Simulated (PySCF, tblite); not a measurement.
**C3H10BNSi: geometry, infrared bands and NMR shifts**

Wanted: the infrared bands and NMR shifts of C3H10BNSi (`[BH3-][N+]#CC[SiH2]C`), by calculation.

Programs: tblite 0.8.0 and PySCF 2.14.0, with density-fitted response routines of our own. Each step states its level of theory. These are calculated values for one molecule in the gas phase, unless marked as measured. Atoms count from 0, in the outputs and in this text.

### Step 1. The molecule as given

16 atoms, charge 0, multiplicity 1; geometry from: force field or distance geometry start.

Bonds of the start (Å): B0–N1 1.51, N1–C2 1.16, C2–C3 1.47, C3–Si4 1.87, Si4–C5 1.86, B0–H6 1.20, B0–H7 1.18, B0–H8 1.18, C3–H9 1.10, C3–H10 1.12, Si4–H11 1.49, Si4–H12 1.46, C5–H13 1.12, C5–H14 1.10, C5–H15 1.12.

### Step 2. Relaxing the molecule with GFN2-xTB

Job settings and geometry (Å):

```
{"job": {"kind": "relax", "xc": "GFN2-xTB", "basis": "xTB"}, "charge": 0, "multiplicity": 1}
B      3.366600     0.562400     0.540500
N      2.012800     0.080300     0.075100
C      0.986400    -0.325200    -0.280900
C     -0.311300    -0.818200    -0.775000
Si    -1.548600    -0.699600     0.616500
C     -2.652700     0.779300     0.395100
H      4.060000    -0.369000     0.842900
H      3.190800     1.239500     1.489100
H      3.871500     1.118300    -0.370100
H     -0.647600    -0.312200    -1.688400
H     -0.249000    -1.905000    -1.051500
H     -2.391900    -1.927800     0.511800
H     -0.932200    -0.596000     1.939800
H     -2.780400     0.958900    -0.704800
H     -2.317400     1.693200     0.916300
H     -3.664800     0.530100     0.799700
```

Started as:

```sh
$ OMP_NUM_THREADS=1 python probes_run.py task.json out
```

This one command runs all jobs of the session in turn.

**Question.** This job is followed by: GFN2-xTB harmonic vibrations, gas phase; GIAO PBE0/pcSseg-1 NMR shielding, non-relativistic, gas phase. Predict these results of the whole session: strongest single infrared mode (GFN2-xTB); zero-point energy (GFN2-xTB); 13C shifts against TMS (PBE0/pcSseg-1); 1H shifts against TMS (PBE0/pcSseg-1, means over atoms taken as alike); 11B shifts against BF3·OEt2 (PBE0/pcSseg-1); 15N shifts against NH3 (PBE0/pcSseg-1); 29Si shifts against TMS (PBE0/pcSseg-1).

As calculated:

```
                                                              quantity                       value
                             strongest single infrared mode (GFN2-xTB)       2240 cm⁻¹, 364 km/mol
                                          zero-point energy (GFN2-xTB)               74.2 kcal/mol
                                13C shifts against TMS (PBE0/pcSseg-1)        115.6, 0.3, -7.4 ppm
1H shifts against TMS (PBE0/pcSseg-1, means over atoms taken as alike)  4.42, 1.89, 1.88, 0.54 ppm
                           11B shifts against BF3·OEt2 (PBE0/pcSseg-1)                   -42.8 ppm
                                15N shifts against NH3 (PBE0/pcSseg-1)                   232.9 ppm
                               29Si shifts against TMS (PBE0/pcSseg-1)                   -38.4 ppm
```

Over 157 steps the energy fell by 0.409 eV; of the close pairs, C3–Si4 changed most, 1.866 to 1.937 Å. The lowest mode is slightly imaginary (19i cm⁻¹), a soft motion within the noise of the Hessian, so the minimum is not strictly shown. The strongest single mode, at 2240 cm⁻¹, moves mainly H11. Unscaled tight-binding wavenumbers are off by several per cent, some by more. Its intensities can rank the bands wrongly. At PBE0/pcSseg-1: The widest tensor belongs to N1: span 444 ppm, with a paramagnetic part of -296 ppm.

Wall-clock with 16 atoms in the input: PBE0/pcSseg-1 NMR shielding in PySCF, 17 s, on one thread of Arm Neoverse V2. Time covers all that its run computed. The hosts were shared with other jobs.
